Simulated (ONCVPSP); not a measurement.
# Magnesium: generating and testing an ONCV potential

Aim: build the potential from the settings below, then test how well it stands in for the atom: other configurations, scattering, ghost states and the plane-wave cutoff that it needs.

Program: ONCVPSP 4.0.1. Reference atom: PBEsol, scalar-relativistic, spherical and spin-unpolarised. All values are calculated.

### 1 Settings

The settings as typed:

- element: magnesium (Mg, Z = 12)
- type: optimised norm-conserving Vanderbilt (ONCV)
- frozen core: [He]
- valence charge: 10
- reference configuration: 2s2 2p6 3s2
- partial waves: 2s+3s: rc 1.25 bohr, ncon 4, nbas 7, qcut 9.1 1/bohr, 2 projectors; 2p: rc 0.60 bohr, ncon 4, nbas 7, qcut 16.2 1/bohr, 1 projector; d scattering state at 0.47 Ha: rc 1.20 bohr, ncon 4, nbas 8, qcut 8.8 1/bohr, 2 projectors, debl 0.4 Ha
- local potential: polynomial inside 0.40 bohr (lpopt 5, dvloc0 0 Ha)
- core correction: Teter function, fcfact 2.25, rcfact 1.35

### 2 The generation run

File Mg.dat:

```
# ATOM AND REFERENCE CONFIGURATION
# atsym  z   nc   nv     iexc    psfile
  Mg 12.00    1    3  -116133      upf
#
#   n    l    f
    1    0    2.00
    2    0    2.00
    2    1    6.00
    3    0    2.00
#
# PSEUDOPOTENTIAL AND OPTIMIZATION
# lmax
    2
#
#   l,   rc,      ep,       ncon, nbas, qcut
    0    1.25    0.00    4    7    9.10
    1    0.60    0.00    4    7   16.20
    2    1.20    0.47    4    8    8.80
#
# LOCAL POTENTIAL
# lloc, lpopt,  rc(5),   dvloc0
    4    5    0.40    0.00
#
# VANDERBILT-KLEINMAN-BYLANDER PROJECTORs
# l, nproj, debl
    0    2    0.70
    1    1    2.60
    2    2    0.40
#
# MODEL CORE CHARGE
# icmod, fcfact, rcfact
    3    2.25    1.35
#
# LOG DERIVATIVE ANALYSIS
# epsh1, epsh2, depsh
   -4.00    5.00    0.02
#
# OUTPUT GRID
# rlmax, drl
    6.00    0.01
#
# TEST CONFIGURATIONS
# ncnf
    4
# nvcnf
#   n    l    f
    3
    2    0    2.00
    2    1    6.00
    3    0    1.00
#
    3
    2    0    2.00
    2    1    6.00
    3    0    0.00
#
    3
    2    0    2.00
    2    1    6.00
    3    0    1.50
#
    4
    2    0    2.00
    2    1    6.00
    3    0    0.00
    3    1    2.00
#
```

Run with:

```console
$ oncvpsp.x < Mg.dat > Mg.out
```

What the program wrote to Mg.out (without the consistency checks and plot data):

```text
ONCVPSP  (Optimized Norm-Conservinng Vanderbilt PSeudopotential)
scalar-relativistic version 4.0.1

#   n    l    f        energy (Ha)
    1    0    2.00    -4.6180734E+01
    2    0    2.00    -2.9250022E+00
    2    1    6.00    -1.7107203E+00
    3    0    2.00    -1.7196491E-01

Reference configufation results
  iterations    26
  all-electron total energy (Ha)   -1.99840359D+02

Begin loop to  construct optimized pseudo wave functions
and semi-local pseudopoentials for all angular momenta

Calculating optimized projector #   1

 for l=   0

    Fraction of norm inside rc  0.944056
    Optimizing pswf for qcut=   9.11 a_B^-1,  ecut=  41.50 Ha
    Residual kinetic energy error=  5.28D-08 Ha

    Energy error per electron        Cutoff
         Ha          eV             Ha
         0.01000     0.27211       16.15
         0.00100     0.02721       21.90
         0.00010     0.00272       26.93
         0.00001     0.00027       31.20

Calculating optimized projector #   2

 for l=   0

    Fraction of norm inside rc  0.030262
    Optimizing pswf for qcut=   9.11 a_B^-1,  ecut=  41.50 Ha
    Residual kinetic energy error=  1.05D-06 Ha

    Energy error per electron        Cutoff
         Ha          eV             Ha
         0.01000     0.27211        9.50
         0.00100     0.02721       14.91
         0.00010     0.00272       19.49
         0.00001     0.00027       23.69

Calculating optimized projector #   1

 for l=   1

    Fraction of norm inside rc  0.480627
    Optimizing pswf for qcut=  16.23 a_B^-1,  ecut= 131.69 Ha
    Residual kinetic energy error=  2.03D-03 Ha

    Energy error per electron        Cutoff
         Ha          eV             Ha
         0.01000     0.27211      109.82
         0.00100     0.02721      187.42
         0.00010     0.00272      390.12
         0.00001     0.00027      477.77

   Wellstate for l =  2  n =  3
     eigenvalue =   0.4700
     asymptotic potential =   0.9700
     half-point radius =  3.9744

   Wellstate for l =  2  n =  4
     eigenvalue =   0.8700
     asymptotic potential =   1.3700
     half-point radius =  5.3907

Calculating optimized projector #   1

 for l=   2

    Fraction of norm inside rc  0.023817
    Optimizing pswf for qcut=   8.80 a_B^-1,  ecut=  38.76 Ha
    Residual kinetic energy error=  4.79D-06 Ha

    Energy error per electron        Cutoff
         Ha          eV             Ha
         0.01000     0.27211        6.55
         0.00100     0.02721       16.57
         0.00010     0.00272       27.70
         0.00001     0.00027       36.28

Calculating optimized projector #   2

 for l=   2

    Fraction of norm inside rc  0.031866
    Optimizing pswf for qcut=   8.80 a_B^-1,  ecut=  38.76 Ha
    Residual kinetic energy error=  7.77D-06 Ha

    Energy error per electron        Cutoff
         Ha          eV             Ha
         0.01000     0.27211        8.46
         0.00100     0.02721       19.34
         0.00010     0.00272       29.87
         0.00001     0.00027       38.10

Construct Vanderbilt / Kleinmman-Bylander projectors

B matrix Hermiticity error, ll=   0
   1   2    1.4910E-04

  Orthonormal projector coefficients  1.7904E+01  1.0767E+00

B matrix Hermiticity error, ll=   2
   1   2    1.5369E-06

  Orthonormal projector coefficients -2.4657E+01 -2.0347E+01

Model core correction analysis
  based on d2Exc/dn_idn_j

d2excae - all-electron derivatives

   -6.849999D-02   -6.202535D-02   -2.656284D-03
   -6.202636D-02   -6.528613D-02   -3.237278D-03
   -2.655933D-03   -3.236968D-03   -3.838351D-02

d2excps - pseudofunction derivatives with no core correction

   -6.947386D-02   -6.661656D-02   -2.780042D-03
   -6.661738D-02   -6.786914D-02   -3.417882D-03
   -2.779698D-03   -3.417586D-03   -3.839047D-02

rms 2nd derivative error    2.354026E-03

rmatch, rhocmatch    0.2137   88.5273

Teter function model core charge with specified parameters

d2excps - pseudofunction derivatives with core correction

   -6.606183D-02   -6.548752D-02   -2.601549D-03
   -6.548745D-02   -6.706141D-02   -3.358569D-03
   -2.601157D-03   -3.358275D-03   -3.838115D-02

rms 2nd derivative error    1.917680E-03

Pseudoatom total energy  -63.465784

Diagnostic tests using Vanderbilt-Kleinman-Bylander pseudopotentials
  1 or more projectors used as specified by nproj input data

   l    rcore       rmatch      e in        delta e   norm test  slope test

   0   1.2551844   1.2932945  -2.9250022   0.0000036   1.0001248   1.0001141
   0   1.2551844   1.2932945  -0.1719649   0.0000026   1.0000292   1.0000238

   1   0.6013896   0.6196491  -1.7107203  -0.0000671   0.9999992   1.0000779

   2   1.2037094   1.2402566   0.4700000   0.0000213   1.0000607   1.0000607
   2   1.2037094   1.2402566   0.8700000   0.0000258   1.0000734   1.0000734

 Testing for bound ghosts
   n   l    E NL Schr. Eq   E Basis Diag.   E Cutoff

   1   0       -2.924999       -2.924943    120.34
   2   0       -0.171962        0.040965    120.34

   2   1       -1.710787       -1.633102    424.17

 Testing for highly-localized positive-energy ghosts
       l    <radius>/rc     E Basis Diag.   E Cutoff

       2        0.624882        6.350605    235.53  WARNING - GHOST(+)

Test configuration 0

   n   l     f        eae           eps        diff
   1   0  2.0000  -46.18073371
   2   0  2.0000   -2.92500224   -2.92499859    3.65D-06
   2   1  6.0000   -1.71072028   -1.71078738   -6.71D-05
   3   0  2.0000   -0.17196491   -0.17196231    2.60D-06

    Total energies and differences
      AE_ref= -1.99840359D+02  AE_tst= -1.99840359D+02  dif=  0.00D+00
      PS_ref= -6.34657843D+01  PS_tst= -6.34657843D+01  dif= -3.55D-14
      PSP excitation error=  3.55D-14

Test configuration 1

   n   l     f        eae           eps        diff
   1   0  2.0000  -46.51888254
   2   0  2.0000   -3.25805783   -3.25829309   -2.35D-04
   2   1  6.0000   -2.04336711   -2.04360431   -2.37D-04
   3   0  1.0000   -0.41564434   -0.41564915   -4.82D-06

    Total energies and differences
      AE_ref= -1.99840359D+02  AE_tst= -1.99549283D+02  dif=  2.91D-01
      PS_ref= -6.34657843D+01  PS_tst= -6.31747015D+01  dif=  2.91D-01
      PSP excitation error= -6.33D-06

Test configuration 2

   n   l     f        eae           eps        diff
   1   0  2.0000  -46.93298535
   2   0  2.0000   -3.66231457   -3.66302387   -7.09D-04
   2   1  6.0000   -2.44663152   -2.44725664   -6.25D-04

    Total energies and differences
      AE_ref= -1.99840359D+02  AE_tst= -1.99004798D+02  dif=  8.36D-01
      PS_ref= -6.34657843D+01  PS_tst= -6.26301897D+01  dif=  8.36D-01
      PSP excitation error= -3.38D-05

Test configuration 3

   n   l     f        eae           eps        diff
   1   0  2.0000  -46.33920990
   2   0  2.0000   -3.08150963   -3.08159744   -8.78D-05
   2   1  6.0000   -1.86706563   -1.86719719   -1.32D-04
   3   0  1.5000   -0.28971252   -0.28971151    1.00D-06

    Total energies and differences
      AE_ref= -1.99840359D+02  AE_tst= -1.99725374D+02  dif=  1.15D-01
      PS_ref= -6.34657843D+01  PS_tst= -6.33507975D+01  dif=  1.15D-01
      PSP excitation error= -1.72D-06

Test configuration 4

   n   l     f        eae           eps        diff
   1   0  2.0000  -46.32858002
   2   0  2.0000   -3.07046610   -3.07105353   -5.87D-04
   2   1  6.0000   -1.85498122   -1.85594314   -9.62D-04
   3   1  2.0000   -0.09691589   -0.09691173    4.16D-06

    Total energies and differences
      AE_ref= -1.99840359D+02  AE_tst= -1.99578476D+02  dif=  2.62D-01
      PS_ref= -6.34657843D+01  PS_tst= -6.32037636D+01  dif=  2.62D-01
      PSP excitation error= -1.38D-04
```

Run time: 3.3 s. Hardware: 1 thread, shared host.

Partial waves on a coarse radial grid (AE all-electron, PS pseudo):

```tsv
r (bohr)	2p AE	2p PS	2s AE	2s PS
0.062	0.1428	0.0823	-0.5580	0.2168
0.125	0.4099	0.3025	-0.3581	0.4281
0.188	0.6689	0.5865	0.0585	0.6223
0.250	0.8717	0.8516	0.4629	0.7896
0.312	1.0144	1.0452	0.7864	0.9282
0.375	1.1029	1.1454	1.0170	1.0365
0.438	1.1441	1.1679	1.1569	1.1108
0.500	1.1491	1.1545	1.2228	1.1514
0.562	1.1284	1.1285	1.2352	1.1623
0.625	1.0888	1.0888	1.2085	1.1465
0.688	1.0370	1.0370	1.1550	1.1084
0.750	0.9786	0.9786	1.0861	1.0541
0.812	0.9163	0.9163	1.0080	0.9880
0.875	0.8516	0.8516	0.9247	0.9135
0.938	0.7872	0.7872	0.8410	0.8354
1.000	0.7254	0.7254	0.7608	0.7584
1.062	0.6661	0.6661	0.6844	0.6835
1.125	0.6089	0.6089	0.6116	0.6114
1.188	0.5551	0.5551	0.5444	0.5443
1.250	0.5057	0.5057	0.4837	0.4837
1.312	0.4598	0.4598	0.4286	0.4285
1.375	0.4167	0.4167	0.3780	0.3780
1.438	0.3771	0.3771	0.3327	0.3326
1.500	0.3413	0.3413	0.2927	0.2927
1.562	0.3086	0.3086	0.2572	0.2572
1.625	0.2784	0.2784	0.2252	0.2252
```

Densities times 4π (e/bohr³); a dash where the program caps the true core:

```tsv
r (bohr)	pseudo valence	true core	model core
0.062	36.28	–	172
0.188	81.41	158.9	48.85
0.312	85.88	9.829	2.691
0.438	56.06	0.6131	0.0004085
0.562	33.02	0.04181	9.498e-05
0.688	18.92	0.002847	3.86e-05
0.812	10.62	0.0002074	1.176e-05
0.938	5.816	1.475e-05	0
1.062	3.215	1.094e-06	0
1.188	1.792	1e-07	0
1.312	1.046	0	0
1.438	0.6415	0	0
1.562	0.428	0	0
```

### 3 Transferability, from the output's test configurations

The tests as a table, with energies relative to 2s2 2p6 3s2.

```tsv
valence configuration	charge	ΔE all-electron (eV)	error AE − PS (meV)
2s2 2p6 3s1	+1	7.921	-0.2
2s2 2p6 3s0	+2	22.737	-0.9
2s2 2p6 3s1.5	+0.5	3.129	0.0
2s2 2p6 3s0 3p2	0	7.126	-3.8
```

### 4 Does it scatter like the atom?

Taken from the files of the generation run. The phase is arctan(r·R′/R) of the radial function R, unwrapped, with energies in Ha. A pole is an energy at which the radial function vanishes at the test radius. The pseudo phase is shifted by a multiple of π to meet the all-electron one at the reference energy. Levels narrower than the energy grid can be missing from the poles. The last column is the largest difference on the grid between −0.5 and +0.5 Ha.

| channel | radius (bohr) | reference (Ha) | poles AE | poles PS | window around the reference with phases within 0.05 rad (Ha) | largest difference near zero (rad) |
| --- | --- | --- | --- | --- | --- | --- |
| s | 1.27 | -0.17 | -2.41 | -2.41 | the whole range | 0.000 |
| p | 0.61 | -1.71 | none | none | the whole range | 0.001 |
| d | 1.22 | 0.47 | none | none | the whole range | 0.000 |

Phases (rad) along the scan:

```tsv
E (Ha)	p AE	p PS	d AE	d PS
-3.98	-0.433	-0.432	1.221	1.221
-3.50	-0.562	-0.561	1.198	1.198
-3.02	-0.680	-0.680	1.170	1.170
-2.54	-0.787	-0.787	1.137	1.137
-2.06	-0.882	-0.882	1.095	1.095
-1.58	-0.965	-0.965	1.042	1.042
-1.10	-1.039	-1.039	0.973	0.973
-0.62	-1.104	-1.104	0.878	0.878
-0.14	-1.161	-1.161	0.746	0.746
0.34	-1.212	-1.211	0.552	0.552
0.82	-1.257	-1.256	0.271	0.271
1.30	-1.298	-1.296	-0.099	-0.099
1.78	-1.334	-1.332	-0.485	-0.485
2.26	-1.367	-1.365	-0.795	-0.795
2.74	-1.398	-1.395	-1.013	-1.014
3.22	-1.426	-1.423	-1.163	-1.164
3.70	-1.451	-1.448	-1.269	-1.272
4.18	-1.476	-1.472	-1.349	-1.354
4.66	-1.498	-1.494	-1.411	-1.420
```

### 5 Convergence and ghost test

Read off the output, the cutoffs (Ha) at which the residual kinetic energy of the hardest occupied pseudo-wave falls to 1 and 0.1 mHa per electron: 187 Ha and 390 Ha.

The program's own ghost test: no bound ghost flagged; GHOST(+) flagged for d at 172.8 eV.

Cutoff (Ha) at which the first wave of each channel reaches a given error (Ha per electron):

```tsv
error	s	p	d
1.0e-02	16.1	109.8	6.5
3.2e-03	19.1	125.0	11.2
1.0e-03	21.9	187.4	16.6
3.2e-04	24.6	341.2	22.3
1.0e-04	26.9	390.1	27.7
3.2e-05	29.2	425.1	32.1
1.0e-05	31.2	477.8	36.3
```

### 6 Summary of results

```
                                                quantity                          value
  cutoffs for 1 and 0.1 mHa per electron, occupied waves              187 Ha and 390 Ha
                                            bound ghosts                     none found
                                          GHOST(+) flags                    d at 173 eV
                            largest test error (AE − PS)  -3.8 meV, for 2s2 2p6 3s0 3p2
largest phase difference near zero energy, channels read                      0.001 rad
 rms error of d²Exc/dn², without and with the model core              2.35 and 1.92 mHa
```

What this shows: The worst unpolarised test, 2s2 2p6 3s0 3p2, is off by 3.8 meV on 7.1 eV; by total energies transferability rates as very good. By its cutoff, 187 Ha for the looser tolerance, it is very hard. At the looser tolerance the 2p wave is the slowest; 2s needs 22 Ha. No bound ghost shows below the valence levels. Near zero energy the phases of the channels with partial waves agree within 0.001 rad. The program also flags highly localised states, GHOST(+) (d).
